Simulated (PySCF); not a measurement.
**doublet [SnH2F2]+ at 6 levels**

Aim: a comparison of 6 runs (U-r2SCAN/def2-SVP, U-revPBE/def2-SVP, UBLYP/def2-SVP, UM06-L/def2-SVP, UTPSS/def2-SVP, UCCSD(T)/def2-SVP) of doublet [SnH2F2]+. The job is set up through a Python script.

The results are computed with PySCF 2.14.0.

2 further runs of the same task are left out: 2 set aside as unsound or not needed.

## 1. The molecule

The species is [SnH2F2]+ (5 atoms), meant as a doublet with charge +1. As SMILES of the parent species, `[F][SnH2][F]`. The coordinates come from a PBE0-D4/def2-TZVP relaxation. That shape belongs to the parent species and isn't relaxed for this state.

Bond lengths: F1–Sn2 1.909 Å, Sn2–F3 1.909 Å, Sn2–H4 1.692 Å, Sn2–H5 1.692 Å. Angles: F1–Sn2–F3 103.3°, F1–Sn2–H4 107.1°, F1–Sn2–H5 107.1°, F3–Sn2–H4 107.1°, F3–Sn2–H5 107.1°, H4–Sn2–H5 123.6°.

## 2. A single-point energy at U-r2SCAN/def2-SVP (core potential) (run 1)

File input.xyz:

```xyz
5

F     -0.343500    -0.356300     1.741400
Sn     0.128900    -0.073200    -0.086200
F     -1.231200     1.110700    -0.712400
H     -0.087400    -1.547100    -0.889100
H      1.583200     0.792100    -0.095000
```

File calc.py:

```python
from pyscf import gto, dft

mol = gto.Mole()
mol.atom = 'input.xyz'
mol.ecp = {'Sn': 'def2-svp'}
mol.verbose = 3
mol.max_memory = 1860
mol.spin = 1
mol.charge = 1
mol.basis = 'def2-svp'
mol.build()

myscf = dft.UKS(mol, xc='r2scan')
myscf.grids.level = 5
myscf.conv_tol = 1e-10
myscf.kernel()
if not myscf.converged:
    myscf = myscf.newton().run(myscf.mo_coeff, myscf.mo_occ)

etot = myscf.e_tot
print('E(%s) = %.9f' % ('R2SCAN', etot))
```

The run is started by

```sh
$ OMP_NUM_THREADS=1 python calc.py
```

The program printed:

```text
WARN: HOMO -0.863379784939799 >= LUMO -0.863379784939802

WARN: HOMO -0.492325785716116 >= LUMO -0.491405614498489

converged SCF energy = -414.614693229868  <S^2> = 0.7636444  2S+1 = 2.0135982
E(R2SCAN) = -414.614693230
```

Run time: 43 s. Hardware: 1 thread of Arm Neoverse V1, shared host; peak memory 0.39 GiB.

## 3. The energy at U-revPBE/def2-SVP (core potential) (run 2)

File job.py:

```python
from pyscf import gto, dft

mol = gto.Mole()
mol.atom = [
    ('F', (-0.343500, -0.356300, 1.741400)),
    ('Sn', (0.128900, -0.073200, -0.086200)),
    ('F', (-1.231200, 1.110700, -0.712400)),
    ('H', (-0.087400, -1.547100, -0.889100)),
    ('H', (1.583200, 0.792100, -0.095000)),
]
mol.spin = 1
mol.charge = 1
mol.ecp = {'Sn': 'def2-svp'}
mol.max_memory = 1860
mol.basis = 'def2-svp'
mol.verbose = 3
mol.build()

mf = dft.UKS(mol)
mf.xc = 'revpbe'
mf.conv_tol = 1e-10
mf.grids.level = 5
mf.kernel()
if not mf.converged:
    mf = mf.newton().run(mf.mo_coeff, mf.mo_occ)

e_tot = mf.e_tot
print('E = %.10f Eh' % e_tot)
```

The run is started by

```sh
$ OMP_NUM_THREADS=1 python job.py
```

The program printed:

```text
WARN: HOMO -0.479921121793314 >= LUMO -0.479353226137901

converged SCF energy = -414.607507892866  <S^2> = 0.75565635  2S+1 = 2.0056484
E = -414.6075078929 Eh
```

It took 20 s on 1 thread of Arm Neoverse V1, shared host; peak memory 0.34 GiB.

Runs 3 to 5 aren't shown in full; the table further down has their settings and results.

## 4. A single-point energy at UCCSD(T)/def2-SVP (core potential) (run 6)

File start.xyz:

```xyz
5

F     -0.343500    -0.356300     1.741400
Sn     0.128900    -0.073200    -0.086200
F     -1.231200     1.110700    -0.712400
H     -0.087400    -1.547100    -0.889100
H      1.583200     0.792100    -0.095000
```

File job.py:

```python
from pyscf import gto, cc

system = gto.Mole()
system.atom = 'start.xyz'
system.charge = 1
system.verbose = 3
system.max_memory = 1860
system.basis = 'def2-svp'
system.spin = 1
system.ecp = {'Sn': 'def2-svp'}
system.build()

mf = system.UHF()
mf.conv_tol = 1e-10
mf.kernel()
if not mf.converged:
    mf = mf.newton().run(mf.mo_coeff, mf.mo_occ)

mycc = cc.CCSD(mf, frozen=6)
mycc.kernel()
e_t = mycc.ccsd_t()
energy = mycc.e_tot + e_t
print('Final energy', energy)
```

The run is started by

```sh
$ OMP_NUM_THREADS=1 python job.py
```

The program printed:

```text
converged SCF energy = -412.79934636668  <S^2> = 0.85038795  2S+1 = 2.0979876
E(UCCSD) = -413.3009102834048  E_corr = -0.5015639167250049
UCCSD(T) correction = -0.0137533112746968
Final energy -413.31466359467953
```

It took 79 s on 1 thread of Arm Neoverse V1, shared host; peak memory 0.56 GiB.

## 5. Overview of the runs

| run | level | integration grid | frozen core orbitals | energy (Eh) | HOMO energy (eV) | LUMO energy (eV) | ⟨S²⟩ | wall time |
| --- | --- | --- | --- | --- | --- | --- | --- | --- |
| 1 | U-r2SCAN/def2-SVP (core potential) | 5 | – | -414.614693 | -15.93 | -15.06 | 0.764 | 43 s |
| 2 | U-revPBE/def2-SVP (core potential) | 5 | – | -414.607508 | -15.59 | -14.87 | 0.756 | 20 s |
| 3 | UBLYP/def2-SVP (core potential) | 5 | – | -414.559759 | -15.50 | -14.77 | 0.757 | 21 s |
| 4 | UM06-L/def2-SVP (core potential) | 5 | – | -414.762122 | -15.85 | -15.08 | 0.758 | 43 s |
| 5 | UTPSS/def2-SVP (core potential) | 5 | – | -414.555548 | -15.70 | -14.94 | 0.760 | 44 s |
| 6 | UCCSD(T)/def2-SVP (core potential) | – | 6 | -413.314664 | -20.53 | -11.53 | 0.850 | 79 s |

## 6. Outcome

| quantity | value |
| --- | --- |
| run 6: total energy | -413.31466 Eh |
| run 6: HOMO energy (Hartree–Fock orbitals) (highest over α and β) | -20.53 eV |
| run 6: LUMO energy (Hartree–Fock orbitals) (lowest over α and β) | -11.53 eV |
| run 6: correlation energy (6 core orbitals frozen) | -515.3 mEh |
| run 6: (T) correction | -13.75 mEh |
| run 6: ⟨S²⟩ of the reference determinant | 0.850 |
| run 6: T1 diagnostic | 0.042 |

What this shows: Totals of different functionals can't be ranked against each other. Spin contamination of the reference: run 6 ⟨S²⟩ = 0.85. All runs together took 4.2 min, the longest 79 s.
